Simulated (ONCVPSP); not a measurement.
**Pseudopotential generation for rubidium: ONCV, PBE**

Task: generate the file, and judge it by its errors in other configurations, its logarithmic derivatives, its ghosts and its cutoff.

Program: ONCVPSP 4.0.1.1 (patched build). Reference atom: PBE, scalar-relativistic, spherical and spin-unpolarised. All values are calculated.

**1. The design**

The settings as typed:

```json
{
 "element": "rubidium (Rb, Z = 37)",
 "type": "optimised norm-conserving Vanderbilt (ONCV)",
 "frozen core": "[Ar] 3d10",
 "valence charge": "9",
 "reference configuration": "4s2 4p6 5p1",
 "partial waves": "4s: rc 2.25 bohr, ncon 4, nbas 7, qcut 5.2 1/bohr, 2 projectors, debl 3.8 Ha; 4p+5p: rc 3.00 bohr, ncon 4, nbas 8, qcut 3.8 1/bohr, 2 projectors; d scattering state at 0.03 Ha: rc 3.10 bohr, ncon 4, nbas 8, qcut 3.7 1/bohr, 2 projectors, debl 1 Ha",
 "local potential": "polynomial inside 1.80 bohr (lpopt 5, dvloc0 0 Ha)",
 "core correction": "Teter function, fcfact 4.75, rcfact 1.56"
}
```

An earlier all-electron run gives the scale for the radii.

All-electron outer shells of the reference configuration (PBE, scalar-relativistic, ld1.x):

```json
{"shell": "4s", "level (eV)": "-33.33", "outermost node (bohr)": "0.62", "outermost maximum (bohr)": "1.25"}
{"shell": "4p", "level (eV)": "-17.37", "outermost node (bohr)": "0.64", "outermost maximum (bohr)": "1.42"}
{"shell": "5s", "level (eV)": "-2.91", "outermost node (bohr)": "1.78", "outermost maximum (bohr)": "4.11"}
{"shell": "5p", "level (eV)": "-1.35", "outermost node (bohr)": "2.18", "outermost maximum (bohr)": "6.29"}
{"shell": "4d", "level (eV)": "-0.62", "outermost node (bohr)": "0.70", "outermost maximum (bohr)": "5.98"}
```

**2. The generation run**

Contents of Rb.dat:

```
# ATOM AND REFERENCE CONFIGURATION
# atsym  z   nc   nv     iexc    psfile
  Rb 37.00    6    3        4      upf
#
#   n    l    f
    1    0    2.00
    2    0    2.00
    2    1    6.00
    3    0    2.00
    3    1    6.00
    3    2   10.00
    4    0    2.00
    4    1    6.00
    5    1    1.00
#
# PSEUDOPOTENTIAL AND OPTIMIZATION
# lmax
    2
#
#   l,   rc,      ep,       ncon, nbas, qcut
    0    2.25    0.00    4    7    5.20
    1    3.00    0.00    4    8    3.80
    2    3.10    0.03    4    8    3.70
#
# LOCAL POTENTIAL
# lloc, lpopt,  rc(5),   dvloc0
    4    5    1.80    0.00
#
# VANDERBILT-KLEINMAN-BYLANDER PROJECTORs
# l, nproj, debl
    0    2    3.80
    1    2    2.50
    2    2    1.00
#
# MODEL CORE CHARGE
# icmod, fcfact, rcfact
    3    4.75    1.56
#
# LOG DERIVATIVE ANALYSIS
# epsh1, epsh2, depsh
   -3.00    5.00    0.02
#
# OUTPUT GRID
# rlmax, drl
    6.00    0.01
#
# TEST CONFIGURATIONS
# ncnf
    4
# nvcnf
#   n    l    f
    4
    4    0    2.00
    4    1    6.00
    5    1    0.00
    5    0    1.00
#
    3
    4    0    2.00
    4    1    6.00
    5    1    0.00
#
    4
    4    0    2.00
    4    1    6.00
    5    1    0.00
    5    0    0.50
#
    5
    4    0    2.00
    4    1    6.00
    5    1    0.00
    4    2    0.50
    5    0    0.50
#
```

Started as:

```
$ oncvpsp.x < Rb.dat > Rb.out
```

What the program wrote to Rb.out (without the consistency checks and plot data):

```text
ONCVPSP  (Optimized Norm-Conservinng Vanderbilt PSeudopotential)
scalar-relativistic version 4.0.1.1, modified

#   n    l    f        energy (Ha)
    1    0    2.00    -5.5253606E+02
    2    0    2.00    -7.3854805E+01
    2    1    6.00    -6.5476180E+01
    3    0    2.00    -1.1004833E+01
    3    1    6.00    -8.3175077E+00
    3    2   10.00    -3.8740448E+00
    4    0    2.00    -1.2250347E+00
    4    1    6.00    -6.3853642E-01
    5    1    1.00    -4.9433805E-02

Reference configufation results
  iterations    25
  all-electron total energy (Ha)   -2.98114058D+03

Begin loop to  construct optimized pseudo wave functions
and semi-local pseudopoentials for all angular momenta

   Wellstate for l =  0  n =  7
     eigenvalue =   2.5750
     asymptotic potential =   3.0750
     half-point radius =  4.2643

Calculating optimized projector #   1

 for l=   0

    Fraction of norm inside rc  0.923402
    Optimizing pswf for qcut=   5.21 a_B^-1,  ecut=  13.55 Ha
    Residual kinetic energy error=  4.53D-06 Ha

    Energy error per electron        Cutoff
         Ha          eV             Ha
         0.01000     0.27211        6.20
         0.00100     0.02721        9.14
         0.00010     0.00272       11.17
         0.00001     0.00027       13.38

Calculating optimized projector #   2

 for l=   0

    Fraction of norm inside rc  0.138695
    Optimizing pswf for qcut=   5.21 a_B^-1,  ecut=  13.55 Ha
    Residual kinetic energy error=  2.12D-04 Ha

    Energy error per electron        Cutoff
         Ha          eV             Ha
         0.01000     0.27211        8.37
         0.00100     0.02721       11.39
         0.00010     0.00272       18.46
         0.00001     0.00027       33.37

Calculating optimized projector #   1

 for l=   1

    Fraction of norm inside rc  0.953179
    Optimizing pswf for qcut=   3.80 a_B^-1,  ecut=   7.20 Ha
    Residual kinetic energy error=  3.61D-05 Ha

    Energy error per electron        Cutoff
         Ha          eV             Ha
         0.01000     0.27211        4.40
         0.00100     0.02721        5.62
         0.00010     0.00272        7.02
         0.00001     0.00027       14.20

Calculating optimized projector #   2

 for l=   1

    Fraction of norm inside rc  0.024914
    Optimizing pswf for qcut=   3.80 a_B^-1,  ecut=   7.20 Ha
    Residual kinetic energy error=  6.65D-06 Ha

    Energy error per electron        Cutoff
         Ha          eV             Ha
         0.01000     0.27211        2.32
         0.00100     0.02721        4.18
         0.00010     0.00272        5.75
         0.00001     0.00027        7.19

   Wellstate for l =  2  n =  4
     eigenvalue =   0.0300
     asymptotic potential =   0.5300
     half-point radius =  6.5187

   Wellstate for l =  2  n =  6
     eigenvalue =   1.0300
     asymptotic potential =   1.5300
     half-point radius =  6.0528

Calculating optimized projector #   1

 for l=   2

    Fraction of norm inside rc  0.539786
    Optimizing pswf for qcut=   3.70 a_B^-1,  ecut=   6.85 Ha
    Residual kinetic energy error=  8.70D-05 Ha

    Energy error per electron        Cutoff
         Ha          eV             Ha
         0.01000     0.27211        4.07
         0.00100     0.02721        5.52
         0.00010     0.00272        7.31
         0.00001     0.00027       21.70

Calculating optimized projector #   2

 for l=   2

    Fraction of norm inside rc  0.209334
    Optimizing pswf for qcut=   3.70 a_B^-1,  ecut=   6.85 Ha
    Residual kinetic energy error=  1.70D-03 Ha

    Energy error per electron        Cutoff
         Ha          eV             Ha
         0.01000     0.27211        5.51
         0.00100     0.02721        7.45
         0.00010     0.00272       20.14
         0.00001     0.00027       30.62

Construct Vanderbilt / Kleinmman-Bylander projectors

B matrix Hermiticity error, ll=   0
   1   2    2.5320E-04

  Orthonormal projector coefficients  5.0516E+00  8.4029E-01

B matrix Hermiticity error, ll=   1
   1   2    1.2846E-05

  Orthonormal projector coefficients  1.5120E+00 -4.9202E-01

B matrix Hermiticity error, ll=   2
   1   2   -2.9972E-05

  Orthonormal projector coefficients  2.9056E+00 -7.6712E-01

Model core correction analysis
  based on d2Exc/dn_idn_j

d2excae - all-electron derivatives

   -3.126350D-02   -2.664680D-02   -7.711089D-04
   -2.664691D-02   -2.585678D-02   -9.961675D-04
   -7.710355D-04   -9.954680D-04   -2.823886D-02

d2excps - pseudofunction derivatives with no core correction

   -3.871759D-02   -2.880530D-02   -8.928014D-04
   -2.880629D-02   -2.729792D-02   -1.058116D-03
   -8.927813D-04   -1.057423D-03   -2.824121D-02

rms 2nd derivative error    2.728445E-03

rmatch, rhocmatch    0.9986    3.7701

Teter function model core charge with specified parameters

d2excps - pseudofunction derivatives with core correction

   -2.512756D-02   -2.215858D-02   -6.421907D-04
   -2.215836D-02   -2.328078D-02   -9.084511D-04
   -6.420916D-04   -9.077234D-04   -2.823713D-02

rms 2nd derivative error    3.066400E-03

Pseudoatom total energy  -24.386010

Diagnostic tests using Vanderbilt-Kleinman-Bylander pseudopotentials
  1 or more projectors used as specified by nproj input data

   l    rcore       rmatch      e in        delta e   norm test  slope test

   0   2.2527320   2.3211298  -1.2250347   0.0000002   1.0000601   1.0000579
   0   2.2527320   2.3211298   2.5749653   0.0000165   1.0001492   1.0001492

   1   3.0020132   3.0931609  -0.6385364  -0.0000004   1.0000634   1.0000622
   1   3.0020132   3.0931609  -0.0494338   0.0000002   1.0000083   1.0000078

   2   3.1117198   3.2061984   0.0300000   0.0000002   1.0000215   1.0000215
   2   3.1117198   3.2061984   1.0300000   0.0000068   1.0000547   1.0000547

 Testing for bound ghosts
   n   l    E NL Schr. Eq   E Basis Diag.   E Cutoff

   1   0       -1.225035       -1.225034     37.41

   2   1       -0.638537       -0.638536     33.78
   3   1       -0.049434       -0.010862     33.78

   3   2       -0.022668       -0.002904     35.49

 Testing for highly-localized positive-energy ghosts
       l    <radius>/rc     E Basis Diag.   E Cutoff

       0        0.937145        6.429163     37.41  WARNING - GHOST(+)

Test configuration 0

   n   l     f        eae           eps        diff
   1   0  2.0000 -552.53605803
   2   0  2.0000  -73.85480499
   2   1  6.0000  -65.47618022
   3   0  2.0000  -11.00483281
   3   1  6.0000   -8.31750768
   3   2 10.0000   -3.87404476
   4   0  2.0000   -1.22503475   -1.22503456    1.87D-07
   4   1  6.0000   -0.63853642   -0.63853681   -3.85D-07
   5   1  1.0000   -0.04943380   -0.04943362    1.87D-07

    Total energies and differences
      AE_ref= -2.98114058D+03  AE_tst= -2.98114058D+03  dif=  0.00D+00
      PS_ref= -2.43860101D+01  PS_tst= -2.43860101D+01  dif=  1.28D-13
      PSP excitation error= -1.28D-13

Test configuration 1

   n   l     f        eae           eps        diff
   1   0  2.0000 -552.48263653
   2   0  2.0000  -73.80135132
   2   1  6.0000  -65.42276314
   3   0  2.0000  -10.95133622
   3   1  6.0000   -8.26402806
   3   2 10.0000   -3.82058588
   4   0  2.0000   -1.17206890   -1.17167819    3.91D-04
   4   1  6.0000   -0.58667428   -0.58644737    2.27D-04
   5   0  1.0000   -0.08200647   -0.08204197   -3.55D-05

    Total energies and differences
      AE_ref= -2.98114058D+03  AE_tst= -2.98119643D+03  dif= -5.59D-02
      PS_ref= -2.43860101D+01  PS_tst= -2.44419902D+01  dif= -5.60D-02
      PSP excitation error=  1.22D-04

Test configuration 2

   n   l     f        eae           eps        diff
   1   0  2.0000 -552.69541296
   2   0  2.0000  -74.01395381
   2   1  6.0000  -65.63535569
   3   0  2.0000  -11.16379316
   3   1  6.0000   -8.47646182
   3   2 10.0000   -4.03298005
   4   0  2.0000   -1.38291274   -1.38298386   -7.11D-05
   4   1  6.0000   -0.79564317   -0.79565483   -1.17D-05

    Total energies and differences
      AE_ref= -2.98114058D+03  AE_tst= -2.98104379D+03  dif=  9.68D-02
      PS_ref= -2.43860101D+01  PS_tst= -2.42892223D+01  dif=  9.68D-02
      PSP excitation error= -6.23D-06

Test configuration 3

   n   l     f        eae           eps        diff
   1   0  2.0000 -552.58119750
   2   0  2.0000  -73.89984079
   2   1  6.0000  -65.52125044
   3   0  2.0000  -11.04976564
   3   1  6.0000   -8.36244902
   3   2 10.0000   -3.91899164
   4   0  2.0000   -1.26989415   -1.26966996    2.24D-04
   4   1  6.0000   -0.68387366   -0.68373051    1.43D-04
   5   0  0.5000   -0.15144507   -0.15155570   -1.11D-04

    Total energies and differences
      AE_ref= -2.98114058D+03  AE_tst= -2.98113843D+03  dif=  2.14D-03
      PS_ref= -2.43860101D+01  PS_tst= -2.43839515D+01  dif=  2.06D-03
      PSP excitation error=  8.58D-05

Test configuration 4

   n   l     f        eae           eps        diff
   1   0  2.0000 -552.51203928
   2   0  2.0000  -73.83023438
   2   1  6.0000  -65.45168390
   3   0  2.0000  -10.98013436
   3   1  6.0000   -8.29281137
   3   2 10.0000   -3.84931239
   4   0  2.0000   -1.19994288   -1.20002005   -7.72D-05
   4   1  6.0000   -0.61436567   -0.61439652   -3.08D-05
   4   2  0.5000   -0.01425786   -0.01425049    7.37D-06
   5   0  0.5000   -0.09715478   -0.09728180   -1.27D-04

    Total energies and differences
      AE_ref= -2.98114058D+03  AE_tst= -2.98115541D+03  dif= -1.48D-02
      PS_ref= -2.43860101D+01  PS_tst= -2.44008847D+01  dif= -1.49D-02
      PSP excitation error=  3.78D-05
```

It took 6.8 s on 1 thread of Neoverse-N1, shared host.

Partial waves on a coarse radial grid (AE all-electron, PS pseudo):

```tsv
r (bohr)	4s AE	4s PS	4p AE	4p PS
0.155	0.2389	0.1247	0.1189	0.0238
0.310	-0.3962	0.2538	-0.3550	0.0921
0.465	-0.3976	0.3883	-0.3399	0.1965
0.620	0.0074	0.5240	-0.0452	0.3241
0.775	0.4310	0.6516	0.2823	0.4597
0.930	0.7306	0.7590	0.5428	0.5877
1.085	0.8928	0.8346	0.7161	0.6951
1.240	0.9458	0.8706	0.8111	0.7725
1.395	0.9238	0.8651	0.8447	0.8156
1.550	0.8566	0.8224	0.8345	0.8243
1.705	0.7667	0.7518	0.7955	0.8024
1.860	0.6691	0.6647	0.7396	0.7561
2.015	0.5731	0.5724	0.6749	0.6933
2.170	0.4839	0.4838	0.6074	0.6221
2.325	0.4041	0.4040	0.5407	0.5498
2.480	0.3345	0.3345	0.4775	0.4815
2.635	0.2751	0.2751	0.4189	0.4200
2.790	0.2250	0.2249	0.3656	0.3657
2.945	0.1832	0.1831	0.3177	0.3177
3.100	0.1486	0.1486	0.2752	0.2752
3.255	0.1202	0.1202	0.2377	0.2377
3.410	0.0969	0.0969	0.2048	0.2048
3.565	0.0780	0.0780	0.1760	0.1760
3.720	0.0626	0.0626	0.1510	0.1510
3.875	0.0502	0.0502	0.1292	0.1292
4.030	0.0401	0.0401	0.1104	0.1104
```

Densities times 4π (e/bohr³); a dash where the program caps the true core:

```tsv
r (bohr)	pseudo valence	true core	model core
0.155	1.437	–	17.36
0.465	2.474	–	13.48
0.775	3.539	18.73	8.026
1.085	3.66	1.983	3.554
1.395	2.829	0.2119	1.102
1.705	1.721	0.02509	0.2105
2.015	0.8722	0.003208	0.01714
2.325	0.3961	0.0004322	6.31e-06
2.635	0.1755	6.041e-05	0.0003651
2.945	0.08026	8.706e-06	4.378e-05
3.255	0.03865	1.295e-06	9.592e-06
3.565	0.02041	2e-07	1.142e-05
3.875	0.01238	0	3.294e-08
```

**3. The configuration tests of the same run**

Energies count from the reference configuration 4s2 4p6 5p1; the error is all-electron less pseudo.

| valence configuration | charge | ΔE all-electron (eV) | error AE − PS (meV) |
| --- | --- | --- | --- |
| 4s2 4p6 5s1 5p0 | 0 | -1.520 | +3.3 |
| 4s2 4p6 5p0 | +1 | 2.634 | -0.2 |
| 4s2 4p6 5s0.5 5p0 | +0.5 | 0.058 | +2.3 |
| 4s2 4p6 4d0.5 5s0.5 5p0 | 0 | -0.404 | +1.0 |

**4. Scattering by logarithmic derivatives**

Taken from the files of the generation run. The phase is arctan(r·R′/R) of the radial function R, unwrapped, with energies in Ha. A pole is an energy at which the radial function vanishes at the test radius. The pseudo phase is shifted by a multiple of π to meet the all-electron one at the reference energy. Levels narrower than the energy grid can be missing from the poles. The last column is the largest difference on the grid between −0.5 and +0.5 Ha.

| channel | radius (bohr) | reference (Ha) | poles AE | poles PS | window around the reference with phases within 0.05 rad (Ha) | largest difference near zero (rad) |
| --- | --- | --- | --- | --- | --- | --- |
| s | 2.28 | -1.23 | -0.94, 3.70 | -0.95, 3.68 | the whole range | 0.005 |
| p | 3.04 | -0.05 | -0.54, 1.81 | -0.54, 1.80, 4.50 | below 2.8 | 0.000 |
| d | 3.15 | 0.03 | 0.40, 2.51 | 0.40, 2.65 | below 3.1 | 0.001 |

Phases (rad) along the scan:

```tsv
E (Ha)	s AE	s PS	p AE	p PS
-2.98	1.290	1.290	1.405	1.405
-2.54	1.231	1.231	1.387	1.387
-2.10	1.103	1.102	1.360	1.360
-1.66	0.530	0.528	1.316	1.316
-1.22	-1.313	-1.313	1.220	1.220
-0.78	-1.651	-1.652	0.231	0.231
-0.34	-1.807	-1.808	-1.786	-1.786
0.10	-1.992	-1.995	-2.232	-2.232
0.54	-2.408	-2.417	-3.898	-3.898
0.98	-3.500	-3.514	-4.482	-4.482
1.42	-4.209	-4.213	-4.636	-4.636
1.86	-4.445	-4.446	-4.721	-4.722
2.30	-4.555	-4.555	-4.798	-4.804
2.74	-4.621	-4.621	-4.920	-4.961
3.18	-4.668	-4.668	-5.432	-6.392
3.62	-4.706	-4.707	-7.387	-7.639
4.06	-4.740	-4.744	-7.678	-7.783
4.50	-4.776	-4.786	-7.765	-7.854
4.94	-4.817	-4.849	-7.812	-7.926
```

**5. Convergence and ghost test**

From the same output: the cutoffs (Ha) at which the residual kinetic energy of the hardest occupied pseudo-wave falls to 1 and 0.1 mHa per electron are 9.1 Ha and 11 Ha.

The program's own ghost test: no bound ghost flagged; GHOST(+) flagged for s at 174.9 eV.

Cutoff (Ha) at which the first wave of each channel reaches a given error (Ha per electron):

```tsv
error	s	p	d
1.0e-02	6.2	4.4	4.1
3.2e-03	7.9	5.0	4.9
1.0e-03	9.1	5.6	5.5
3.2e-04	10.3	6.3	6.3
1.0e-04	11.2	7.0	7.3
3.2e-05	12.1	7.8	9.8
1.0e-05	13.4	14.2	21.7
```

**6. What came out**

```
                                                quantity                          value
  cutoffs for 1 and 0.1 mHa per electron, occupied waves               9.1 Ha and 11 Ha
                                            bound ghosts                     none found
                                          GHOST(+) flags                    s at 175 eV
                            largest test error (AE − PS)  +3.3 meV, for 4s2 4p6 5s1 5p0
largest phase difference near zero energy, channels read                      0.005 rad
 rms error of d²Exc/dn², without and with the model core              2.73 and 3.07 mHa
```

In words: By total energies transferability is very good: the largest error is 3.3 meV on 1.5 eV, for 4s2 4p6 5s1 5p0. It counts as soft on the atom at that tolerance, with 9.1 Ha needed at the looser tolerance. At the looser tolerance the 4s wave is the slowest; 4p needs 6 Ha. It is free of bound ghosts as far as tested. Near zero energy the phases of the channels with partial waves agree within 0.005 rad. The program also flags highly localised states, GHOST(+) (s).
